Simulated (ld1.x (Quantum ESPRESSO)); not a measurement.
**Pseudopotential generation for Mg: PAW, PBE**

Do these settings give a usable potential? It is generated, then checked for transferability, scattering, ghosts and hardness.

Program: ld1.x (Quantum ESPRESSO) 7.5. Reference atom: PBE, scalar-relativistic, spherical and spin-unpolarised. All values are calculated.

## Step 1: Settings

The settings as typed:

```
element                 : magnesium (Mg, Z = 12)
type                    : PAW
frozen core             : [He]
valence charge          : 10
reference configuration : 2s2 2p6 3s0.5 3p0 (charge +1.5)
partial waves           : 2s (bound): rcut 0.95, rcutus 1.30 bohr; 3s (bound): rcut 0.95, rcutus 1.30 bohr; 2p (bound): rcut 1.00, rcutus 1.05 bohr; 3p (bound, empty): rcut 1.00, rcutus 1.05 bohr
local potential         : all-electron potential smoothed inside 0.80 bohr (lloc = -1)
core correction         : Bessel-smoothed model core, default radius (core density twice the valence density)
augmentation charge     : BESSEL, radius 0.80 bohr
```

## Step 2: Generating the potential

Mg.in

```
 &input
   title='Mg', zed=12., rel=1, dft='PBE', iswitch=3,
   config='[Ne] 3s0.5 3p0',
   nld=2, rlderiv=1.40, eminld=-9.0, emaxld=5.0, deld=0.04
 /
 &inputp
   pseudotype=3, lpaw=.true., tm=.true., lloc=-1, rcloc=0.80,
   nlcc=.true., new_core_ps=.true.,
   which_augfun='BESSEL', rmatch_augfun=0.80,
   file_pseudopw='Mg.UPF', file_wfcaegen='ae.wfc', file_wfcncgen='nc.wfc', file_beta='beta', file_chi='chi', file_wfcusgen='us.wfc'
 /
4
2S  1  0   2.00   0.00  0.95  1.30  0.0
3S  2  0   0.50   0.00  0.95  1.30  0.0
2P  2  1   6.00   0.00  1.00  1.05  0.0
3P  3  1   0.00   0.00  1.00  1.05  0.0
 &test
   configts(1)='2s2 2p6 3s0.5 3p0'
 /
```

The run is started by

```bash
$ ld1.x < Mg.in > Mg.out
```

What the program wrote to Mg.out (without the banner and most projector matrices):

```text
     Program LD1 v.7.5
     --------------------------- All-electron run ----------------------------

     Mg
     scalar relativistic calculation

     atomic number is 12.00
     dft =PBE   lsd =0 sic =0 latt =0  beta=0.20 tr2=1.0E-14
     Exchange-correlation= PBE
                           (   1   4   3   4   0   0   0)
     mesh =1129 r(mesh) = 100.99726 a.u. xmin = -7.00 dx = 0.01250
     1 Ry =  13.60569312 eV, c = 137.03599908

     n l     nl                  e(Ry)          e(Ha)          e(eV)
     1 0     1S 1( 2.00)       -93.6589       -46.8294     -1274.2936
     2 0     2S 1( 2.00)        -6.9243        -3.4621       -94.2097
     2 1     2P 1( 6.00)        -4.4807        -2.2403       -60.9630
     3 0     3S 1( 0.50)        -1.1033        -0.5516       -15.0110
     3 1     3P 1( 0.00)        -0.7523        -0.3761       -10.2354

     final scf error:  2.2E-15 reached in  33 iterations

     Etot =    -399.491199 Ry,    -199.745600 Ha,   -5435.354664 eV

     Ekin =     399.997286 Ry,     199.998643 Ha,    5442.240325 eV
     Encl =    -947.565869 Ry,    -473.782935 Ha,  -12892.290431 eV
     Eh   =     180.176090 Ry,      90.088045 Ha,    2451.420584 eV
     Exc  =     -32.098706 Ry,     -16.049353 Ha,    -436.725142 eV

     normalization and overlap integrals

     s(1S/1S) =  1.000000  <r> =   0.1306  <r2> =    0.0230  r(max) =   0.0854
     s(2S/2S) =  1.000000  <r> =   0.6959  <r2> =    0.5829  r(max) =   0.5434
     s(2P/2P) =  1.000000  <r> =   0.6861  <r2> =    0.6036  r(max) =   0.4796
     s(3S/3S) =  1.000000  <r> =   2.6489  <r2> =    8.0766  r(max) =   2.2594
     s(3P/3P) =  1.000000  <r> =   3.2250  <r2> =   12.0442  r(max) =   2.7253

     ------------------------ End of All-electron run ------------------------

     --------------------- Generating PAW atomic setup --------------------

      Generating local potential from pseudized AE potential:
      Matching radius rcloc =   0.8000

      Local pseudo, rcloc= 0.791 Estimated cut-off energy=    37.77 Ry

      Computing core charge for nlcc:

       r > 0.19 : true rho core
      Core charge pseudized with two Bessel functions
      Integrated core pseudo-charge :   1.58
      Wfc-us  2S rcutus= 1.304  Estimated cut-off energy=    31.52 Ry
      Wfc-us  3S rcutus= 1.304  Estimated cut-off energy=    66.64 Ry
      Wfc-us  2P rcutus= 1.041  Estimated cut-off energy=    74.53 Ry
      Wfc-us  3P rcutus= 1.041  Estimated cut-off energy=   132.60 Ry

     Required augmentation: BESSEL   radius:    0.800000
     Suggested rho cutoff for augmentation:  85.01 Ry

     Estimated PAW energy = -140.221256 Ryd

     The PAW screened D coefficients
     0.47922     2.63027     0.00000     0.00000
     2.63027     1.38652     0.00000     0.00000
     0.00000     0.00000    -3.45788    -0.61756
     0.00000     0.00000    -0.61756    -0.19642

     The PAW descreened D coefficients (US)
     4.29516    -0.65644     0.00000     0.00000
    -0.65644    -1.61940     0.00000     0.00000
     0.00000     0.00000     3.10320     0.31157
     0.00000     0.00000     0.31157    -0.11576

     ------------------- End of pseudopotential generation -------------------

     [... the all-electron block is printed once more ...]


     Computing logarithmic derivative in   1.39635
     Computing logarithmic derivative in   1.39635
     Computing the partial wave expansion
     R is outside the sphere for l=    0 j= 0.00
     R is outside the sphere for l=    0 j= 0.00
     R is outside the sphere for l=    1 j= 0.00
     R is outside the sphere for l=    1 j= 0.00

     ---------------------- Testing the pseudopotential ----------------------

     Mg
     scalar relativistic calculation

     atomic number is 12.00   valence charge is 10.00
     dft = SLA  PW   PBX  PBC   lsd =0 sic =0 latt =0  beta=0.20 tr2=1.0E-14
     mesh =1129 r(mesh) = 100.99726 xmin = -7.00 dx = 0.01250

     n l     nl             e AE (Ry)        e PS (Ry)    De AE-PS (Ry)
     1 0     2S   1( 2.00)       -6.92428       -6.92427       -0.00002
     2 1     2P   1( 6.00)       -4.48070       -4.48069       -0.00000
     2 0     3S   1( 0.50)       -1.10329       -1.10328       -0.00001
     3 1     3P   1( 0.00)       -0.75229       -0.75227       -0.00001

     eps = 1.8E-15  iter =  4

     Etot =    -399.491199 Ry,    -199.745600 Ha,   -5435.354664 eV
     Etotps =  -140.221290 Ry,     -70.110645 Ha,   -1907.807843 eV

     Ekin =     129.927800 Ry,      64.963900 Ha,    1767.757774 eV
     Encl =    -327.231033 Ry,    -163.615516 Ha,   -4452.205012 eV
     Ehrt =      89.180669 Ry,      44.590335 Ha,    1213.364818 eV
     Ecxc =     -32.098727 Ry,     -16.049363 Ha,    -436.725423 eV
     (Ecc =      -8.944487 Ry,      -4.472244 Ha,    -121.695947 eV)

     ---------------------- End of pseudopotential test ----------------------
```

Run time: 1.8 s. Hardware: 1 thread, shared host. (Generation and the later configuration tests together.)

All-electron and pseudo partial waves u(r) = r·R(r), from the program's wave files:

| r (bohr) | 2p AE | 2p PS |
| --- | --- | --- |
| 0.065 | 0.1548 | 0.0253 |
| 0.130 | 0.4332 | 0.0984 |
| 0.195 | 0.6968 | 0.2109 |
| 0.260 | 0.9012 | 0.3502 |
| 0.325 | 1.0401 | 0.5013 |
| 0.390 | 1.1199 | 0.6485 |
| 0.455 | 1.1520 | 0.7776 |
| 0.520 | 1.1480 | 0.8778 |
| 0.585 | 1.1184 | 0.9426 |
| 0.650 | 1.0714 | 0.9704 |
| 0.715 | 1.0134 | 0.9641 |
| 0.780 | 0.9492 | 0.9303 |
| 0.845 | 0.8822 | 0.8774 |
| 0.910 | 0.8147 | 0.8144 |
| 0.975 | 0.7485 | 0.7486 |
| 1.040 | 0.6848 | 0.6848 |
| 1.105 | 0.6243 | 0.6243 |
| 1.170 | 0.5674 | 0.5674 |
| 1.235 | 0.5143 | 0.5143 |
| 1.300 | 0.4652 | 0.4652 |
| 1.365 | 0.4200 | 0.4200 |
| 1.430 | 0.3785 | 0.3785 |
| 1.495 | 0.3406 | 0.3406 |
| 1.560 | 0.3061 | 0.3061 |
| 1.625 | 0.2748 | 0.2748 |
| 1.690 | 0.2463 | 0.2463 |

## Step 3: Configuration tests

Mg.test.in

```
 &input
   title='Mg', zed=12., rel=1, dft='PBE', iswitch=2,
   config='[Ne] 3s0.5 3p0'
 /
 &test
   file_pseudo='Mg.UPF', nconf=8,
   configts(1)='2s2 2p6 3s0.5 3p0',
   configts(2)='2s2 2p6 3s2 3p0',
   configts(3)='2s2 2p6 3s1 3p0',
   configts(4)='2s2 2p6 3s0 3p0',
   configts(5)='2s2 2p6 3s0 3p1',
   configts(6)='2s2 2p6 3s1.5 3p0',
   configts(7)='2s2 2p6 3s0 3p2',
   configts(8)='2s2 2p5 3s2 3p0'
 /
```

The run is started by

```bash
$ ld1.x < Mg.test.in > Mg.test.out
```

Mg.test.out, the pseudopotential blocks:

```text
     ---------------------- Testing the pseudopotential ----------------------

     Mg
     scalar relativistic calculation

     atomic number is 12.00   valence charge is 10.00
     dft =SLA  PW   PBX  PBC   lsd =0 sic =0 latt =0  beta=0.20 tr2=1.0E-14
     mesh =1129 r(mesh) = 100.99726 xmin = -7.00 dx = 0.01250

     n l     nl             e AE (Ry)        e PS (Ry)    De AE-PS (Ry)
     1 0     2S   1( 2.00)       -6.92428       -6.92427       -0.00002
     2 1     2P   1( 6.00)       -4.48070       -4.48069       -0.00000
     2 0     3S   1( 0.50)       -1.10329       -1.10328       -0.00001
     3 1     3P   1( 0.00)       -0.75229       -0.75227       -0.00001

     eps = 1.8E-15  iter =  4

     Etot =    -399.491199 Ry,    -199.745600 Ha,   -5435.354664 eV
     Etotps =  -140.221290 Ry,     -70.110645 Ha,   -1907.807843 eV

     Ekin =     129.927800 Ry,      64.963900 Ha,    1767.757774 eV
     Encl =    -327.231033 Ry,    -163.615516 Ha,   -4452.205012 eV
     Ehrt =      89.180669 Ry,      44.590335 Ha,    1213.364818 eV
     Ecxc =     -32.098727 Ry,     -16.049363 Ha,    -436.725423 eV
     (Ecc =      -8.944487 Ry,      -4.472244 Ha,    -121.695947 eV)

     ---------------------- End of pseudopotential test ----------------------

     ---------------------- Testing the pseudopotential ----------------------

     Mg
     [...]
     n l     nl             e AE (Ry)        e PS (Ry)    De AE-PS (Ry)
     1 0     2S   1( 2.00)       -5.86852       -5.86857        0.00005
     2 1     2P   1( 6.00)       -3.42605       -3.42612        0.00007
     2 0     3S   1( 2.00)       -0.34584       -0.34584       -0.00000
     3 1     3P   1( 0.00)       -0.09776       -0.09775       -0.00000

     eps = 2.5E-15  iter = 10

     Etot =    -400.560618 Ry,    -200.280309 Ha,   -5449.904849 eV
     Etotps =  -141.290728 Ry,     -70.645364 Ha,   -1922.358289 eV
     dEtot_ae =      -1.069419 Ry
     dEtot_ps =      -1.069438 Ry,   Delta E=       0.000019 Ry

     [...]
     ---------------------- End of pseudopotential test ----------------------

     ---------------------- Testing the pseudopotential ----------------------

     Mg
     [...]
     n l     nl             e AE (Ry)        e PS (Ry)    De AE-PS (Ry)
     1 0     2S   1( 2.00)       -6.53511       -6.53513        0.00002
     2 1     2P   1( 6.00)       -4.09209       -4.09214        0.00004
     2 0     3S   1( 1.00)       -0.83627       -0.83627       -0.00000
     3 1     3P   1( 0.00)       -0.51801       -0.51800       -0.00001

     eps = 2.4E-15  iter =  9

     Etot =    -399.975562 Ry,    -199.987781 Ha,   -5441.944747 eV
     Etotps =  -140.705661 Ry,     -70.352831 Ha,   -1914.398050 eV
     dEtot_ae =      -0.484362 Ry
     dEtot_ps =      -0.484371 Ry,   Delta E=       0.000009 Ry

     [...]
     ---------------------- End of pseudopotential test ----------------------

     ---------------------- Testing the pseudopotential ----------------------

     Mg
     [...]
     n l     nl             e AE (Ry)        e PS (Ry)    De AE-PS (Ry)
     1 0     2S   1( 2.00)       -7.34754       -7.34746       -0.00008
     2 1     2P   1( 6.00)       -4.90276       -4.90267       -0.00010
     2 0     3S   1( 0.00)       -1.34541       -1.34540       -0.00001
     3 1     3P   1( 0.00)       -0.94730       -0.94728       -0.00001

     eps = 1.7E-15  iter = 12

     Etot =    -398.871176 Ry,    -199.435588 Ha,   -5426.918820 eV
     Etotps =  -139.601260 Ry,     -69.800630 Ha,   -1899.371900 eV
     dEtot_ae =       0.620023 Ry
     dEtot_ps =       0.620030 Ry,   Delta E=      -0.000007 Ry

     [...]
     ---------------------- End of pseudopotential test ----------------------

     ---------------------- Testing the pseudopotential ----------------------

     Mg
     [...]
     n l     nl             e AE (Ry)        e PS (Ry)    De AE-PS (Ry)
     1 0     2S   1( 2.00)       -6.66908       -6.66907       -0.00002
     2 1     2P   1( 6.00)       -4.22470       -4.22469       -0.00001
     2 0     3S   1( 0.00)       -0.89735       -0.89734       -0.00000
     3 1     3P   1( 1.00)       -0.57386       -0.57386       -0.00001

     eps = 2.6E-15  iter =  9

     Etot =    -399.654539 Ry,    -199.827269 Ha,   -5437.577007 eV
     Etotps =  -140.384630 Ry,     -70.192315 Ha,   -1910.030192 eV
     dEtot_ae =      -0.163339 Ry
     dEtot_ps =      -0.163340 Ry,   Delta E=       0.000000 Ry

     [...]
     ---------------------- End of pseudopotential test ----------------------

     ---------------------- Testing the pseudopotential ----------------------

     Mg
     [...]
     n l     nl             e AE (Ry)        e PS (Ry)    De AE-PS (Ry)
     1 0     2S   1( 2.00)       -6.18174       -6.18178        0.00004
     2 1     2P   1( 6.00)       -3.73906       -3.73912        0.00007
     2 0     3S   1( 1.50)       -0.58208       -0.58208       -0.00000
     3 1     3P   1( 0.00)       -0.29702       -0.29702       -0.00001

     eps = 2.2E-15  iter = 10

     Etot =    -400.329531 Ry,    -200.164766 Ha,   -5446.760749 eV
     Etotps =  -141.059636 Ry,     -70.529818 Ha,   -1919.214117 eV
     dEtot_ae =      -0.838332 Ry
     dEtot_ps =      -0.838346 Ry,   Delta E=       0.000014 Ry

     [...]
     ---------------------- End of pseudopotential test ----------------------

     ---------------------- Testing the pseudopotential ----------------------

     Mg
     [...]
     n l     nl             e AE (Ry)        e PS (Ry)    De AE-PS (Ry)
     1 0     2S   1( 2.00)       -6.15736       -6.15737        0.00002
     2 1     2P   1( 6.00)       -3.71288       -3.71290        0.00003
     2 0     3S   1( 0.00)       -0.47341       -0.47341        0.00000
     3 1     3P   1( 2.00)       -0.19565       -0.19564       -0.00000

     eps = 5.2E-15  iter = 12

     Etot =    -400.032668 Ry,    -200.016334 Ha,   -5442.721724 eV
     Etotps =  -140.762762 Ry,     -70.381381 Ha,   -1915.174936 eV
     dEtot_ae =      -0.541469 Ry
     dEtot_ps =      -0.541471 Ry,   Delta E=       0.000002 Ry

     [...]
     ---------------------- End of pseudopotential test ----------------------

     ---------------------- Testing the pseudopotential ----------------------

     Mg
     [...]
     n l     nl             e AE (Ry)        e PS (Ry)    De AE-PS (Ry)
     1 0     2S   1( 2.00)       -7.64802       -7.64728       -0.00074
     2 1     2P   1( 5.00)       -5.23439       -5.23152       -0.00287
     2 0     3S   1( 2.00)       -1.04395       -1.04374       -0.00021
     3 1     3P   1( 0.00)       -0.66056       -0.66068        0.00012

     eps = 1.2E-15  iter = 10

     Etot =    -396.257874 Ry,    -198.128937 Ha,   -5391.363029 eV
     Etotps =  -136.988793 Ry,     -68.494397 Ha,   -1863.827484 eV
     dEtot_ae =       3.233326 Ry
     dEtot_ps =       3.232497 Ry,   Delta E=       0.000829 Ry

     [...]
     ---------------------- End of pseudopotential test ----------------------
```

The tests as a table, with energies relative to 2s2 2p6 3s0.5 3p0.

```csv
valence configuration,charge,ΔE all-electron (eV),error AE − PS (meV)
2s2 2p6 3s2 3p0,0,-14.550,+0.3
2s2 2p6 3s1 3p0,+1,-6.590,+0.1
2s2 2p6 3s0 3p0,+2,8.436,-0.1
2s2 2p6 3s0 3p1,+1,-2.222,0.0
2s2 2p6 3s1.5 3p0,+0.5,-11.406,+0.2
2s2 2p6 3s0 3p2,0,-7.367,0.0
2s2 2p5 3s2 3p0,+1,43.992,+11
```

## Step 4: Logarithmic derivatives

Taken from the files of the generation run. The phase is arctan(r·u′/u) with u = r·R, unwrapped, with energies in Ry. A pole is an energy at which the radial function vanishes at the test radius. The pseudo phase is shifted by a multiple of π to meet the all-electron one at the reference energy. Levels narrower than the energy grid can be missing from the poles. Left out: s, where the overlap operator is not positive , so their phases aren't trusted. The last column is the largest difference on the grid between −1 and +1 Ry.

| channel | radius (bohr) | reference (Ry) | poles AE | poles PS | window around the reference with phases within 0.05 rad (Ry) | largest difference near zero (rad) |
| --- | --- | --- | --- | --- | --- | --- |
| p | 1.40 | -0.75 | -3.83 | -3.83 | the whole range | 0.000 |

Phases (rad) along the scan:

| E (Ry) | p AE | p PS |
| --- | --- | --- |
| -9.00 | 1.279 | 1.279 |
| -8.52 | 1.264 | 1.264 |
| -8.04 | 1.246 | 1.246 |
| -7.56 | 1.222 | 1.222 |
| -7.08 | 1.191 | 1.191 |
| -6.60 | 1.146 | 1.146 |
| -6.12 | 1.073 | 1.073 |
| -5.64 | 0.927 | 0.927 |
| -5.16 | 0.501 | 0.501 |
| -4.68 | -0.777 | -0.777 |
| -4.20 | -1.411 | -1.410 |
| -3.72 | -1.603 | -1.603 |
| -3.24 | -1.696 | -1.696 |
| -2.76 | -1.757 | -1.756 |
| -2.28 | -1.803 | -1.803 |
| -1.80 | -1.844 | -1.844 |
| -1.32 | -1.884 | -1.884 |
| -0.84 | -1.925 | -1.925 |
| -0.36 | -1.971 | -1.971 |
| 0.12 | -2.025 | -2.025 |
| 0.60 | -2.089 | -2.089 |
| 1.08 | -2.171 | -2.171 |
| 1.56 | -2.277 | -2.278 |
| 2.04 | -2.422 | -2.424 |
| 2.52 | -2.623 | -2.625 |
| 3.00 | -2.895 | -2.898 |
| 3.48 | -3.225 | -3.231 |
| 3.96 | -3.557 | -3.564 |
| 4.44 | -3.832 | -3.839 |
| 4.92 | -4.035 | -4.042 |

## Step 5: Plane-wave convergence, by spherical Bessel functions

A separate test, outside the generator: the pseudo-atom's Hamiltonian at the reference potential is diagonalised in spherical Bessel functions j_l(qr) that vanish at 20 bohr, with q² up to the cutoff.

No cutoffs are read. The overlap operator is not positive in s (lowest eigenvalue -0.154), so the test is not defined there. The ghost test is not conclusive.

## Step 6: Outcome

```
                                                quantity                         value
                                                 cutoffs                not determined
                                            bound ghosts                not determined
                            largest test error (AE − PS)  +11 meV, for 2s2 2p5 3s2 3p0
largest phase difference near zero energy, channels read                     0.000 rad
         lowest eigenvalue of the overlap (Bessel basis)                    -0.154 (s)
```

What this shows: The overlap operator is not positive definite in s, so a plane-wave run would break down once the basis is large enough. The worst unpolarised test, 2s2 2p5 3s2 3p0, is off by 11 meV on 44.0 eV; by total energies transferability rates as good. No cutoffs are read. Ghosts could not be judged. Near zero energy the phases of the channels with partial waves that could be evaluated agree within 0.001 rad. All of this concerns the isolated atom, not yet a solid.
